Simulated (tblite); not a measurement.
# C3H5ClSn (SMILES C#C[CH](Cl)[SnH3]): GFN1-xTB

What is the vertical singlet–triplet gap of C3H5ClSn at GFN1-xTB? 

The calculation is run with tblite 0.8.0.

3 further runs of the same task are left out: 1 that didn't finish, 2 set aside as unsound or not needed.

## 1. The molecule

The species is C3H5ClSn (10 atoms), meant as a singlet with charge 0. As SMILES, `C#C[CH](Cl)[SnH3]`. Geometry: a rough force-field guess.

Bond lengths: C1–C2 1.143 Å, C2–C3 1.445 Å, C3–Cl4 1.708 Å, C3–Sn5 2.173 Å, C1–H6 1.135 Å, C3–H7 1.144 Å, Sn5–H8 1.736 Å, Sn5–H9 1.731 Å, Sn5–H10 1.772 Å. Some angles: C1–C2–C3 179.6°, C2–C3–Cl4 113.1°, C2–C3–Sn5 109.5°, Cl4–C3–Sn5 107.4°, C2–C1–H6 177.8°, C2–C3–H7 109.8°, Cl4–C3–H7 110.4°, Sn5–C3–H7 106.3°, C3–Sn5–H8 109.7°, C3–Sn5–H9 108.9°.

## 2. The energy at GFN1-xTB

Input file xtb_job.py:

```python
import json
import numpy as np
from ase import Atoms
from tblite.ase import TBLite
from ase.units import kcal, mol as mol_
from ase.units import Debye

molecule = Atoms(
    symbols=["C", "C", "C", "Cl", "Sn", "H", "H", "H", "H", "H"],
    positions=[
        [-1.681500, 1.614200, 0.606900],
        [-1.116900, 0.620500, 0.571500],
        [-0.396500, -0.631700, 0.531800],
        [-1.322700, -1.918300, -0.102700],
        [1.364100, -0.416800, -0.723300],
        [-2.271300, 2.584100, 0.613400],
        [-0.015100, -0.892300, 1.578700],
        [0.886000, 0.019000, -2.334000],
        [2.258400, -1.898300, -0.693600],
        [2.378600, 0.868500, -0.045800],
    ],
)
start = molecule.get_positions()

molecule.calc = TBLite(method="GFN1-xTB", spin_polarization=1.0, verbosity=0)
print(f"E: {molecule.get_potential_energy() / (kcal / mol_):.6f} kcal/mol")
print(f"Dipole: {np.linalg.norm(molecule.get_dipole_moment()) / Debye:.4f} D")
for a, q in zip(molecule, molecule.get_charges()):
    print(f"{a.symbol}{a.index + 1} {q:+.4f}")
json.dump(dict(energy=molecule.get_potential_energy(), forces=molecule.get_forces().tolist(), dipole=molecule.get_dipole_moment().tolist(), charges=molecule.get_charges().tolist(),
               symbols=molecule.get_chemical_symbols(), start=start.tolist(), final=molecule.positions.tolist()), open("results.json", "w"))
```

Launch:

```bash
$ python xtb_job.py
```

The program printed:

```text
E: -9826.849092 kcal/mol
Dipole: 1.1773 D
C1 -0.0936
C2 -0.0331
C3 +0.0769
Cl4 -0.1322
Sn5 +0.0551
H6 +0.0561
H7 +0.0317
H8 +0.0237
H9 +0.0199
H10 -0.0044
```

Run time: 0.32 s. Hardware: 1 thread of Intel Xeon Platinum 8259CL at 2.50GHz (Skylake/Cascade Lake), shared host.

## 3. The triplet

Input file calc.py:

```python
# GFN1-xTB single point with ASE
import json
import numpy as np
from ase import Atoms
from tblite.ase import TBLite
from ase.units import Hartree
from ase.units import Debye

atoms = Atoms(
    symbols=["C", "C", "C", "Cl", "Sn", "H", "H", "H", "H", "H"],
    positions=[
        [-1.681500, 1.614200, 0.606900],
        [-1.116900, 0.620500, 0.571500],
        [-0.396500, -0.631700, 0.531800],
        [-1.322700, -1.918300, -0.102700],
        [1.364100, -0.416800, -0.723300],
        [-2.271300, 2.584100, 0.613400],
        [-0.015100, -0.892300, 1.578700],
        [0.886000, 0.019000, -2.334000],
        [2.258400, -1.898300, -0.693600],
        [2.378600, 0.868500, -0.045800],
    ],
)
start = atoms.get_positions()

atoms.calc = TBLite(
    method="GFN1-xTB",
    charge=0,
    multiplicity=3,
    spin_polarization=1.0,
    verbosity=0,
)
print(f"E: {atoms.get_potential_energy() / Hartree:.6f} Eh")
print(f"Dipole: {np.linalg.norm(atoms.get_dipole_moment()) / Debye:.4f} D")
for a, q in zip(atoms, atoms.get_charges()):
    print(f"{a.symbol}{a.index + 1} {q:+.4f}")
json.dump(dict(energy=atoms.get_potential_energy(), forces=atoms.get_forces().tolist(), dipole=atoms.get_dipole_moment().tolist(), charges=atoms.get_charges().tolist(),
               symbols=atoms.get_chemical_symbols(), start=start.tolist(), final=atoms.positions.tolist()), open("results.json", "w"))
```

Launch:

```bash
$ python calc.py
```

The program printed:

```text
E: -15.465555 Eh
Dipole: 1.5423 D
C1 -0.0784
C2 -0.0437
C3 +0.0802
Cl4 -0.0341
Sn5 +0.0692
H6 +0.0569
H7 +0.0118
H8 -0.0109
H9 -0.0246
H10 -0.0264
```

It took 0.32 s on 1 thread of Intel Xeon Platinum 8259CL at 2.50GHz (Skylake/Cascade Lake), shared host.

## 4. Summary of results

At GFN1-xTB:

```
                                        quantity         value
                           singlet: total energy  -15.66008 Eh
                          singlet: dipole moment        1.18 D
               singlet: largest force on an atom   10.025 eV/Å
                           triplet: total energy  -15.46555 Eh
                          triplet: dipole moment        1.54 D
               triplet: largest force on an atom   12.447 eV/Å
vertical energy of the triplet above the singlet      5.293 eV
```

At this shape the triplet lies 5.29 eV (122 kcal/mol) above the singlet. 
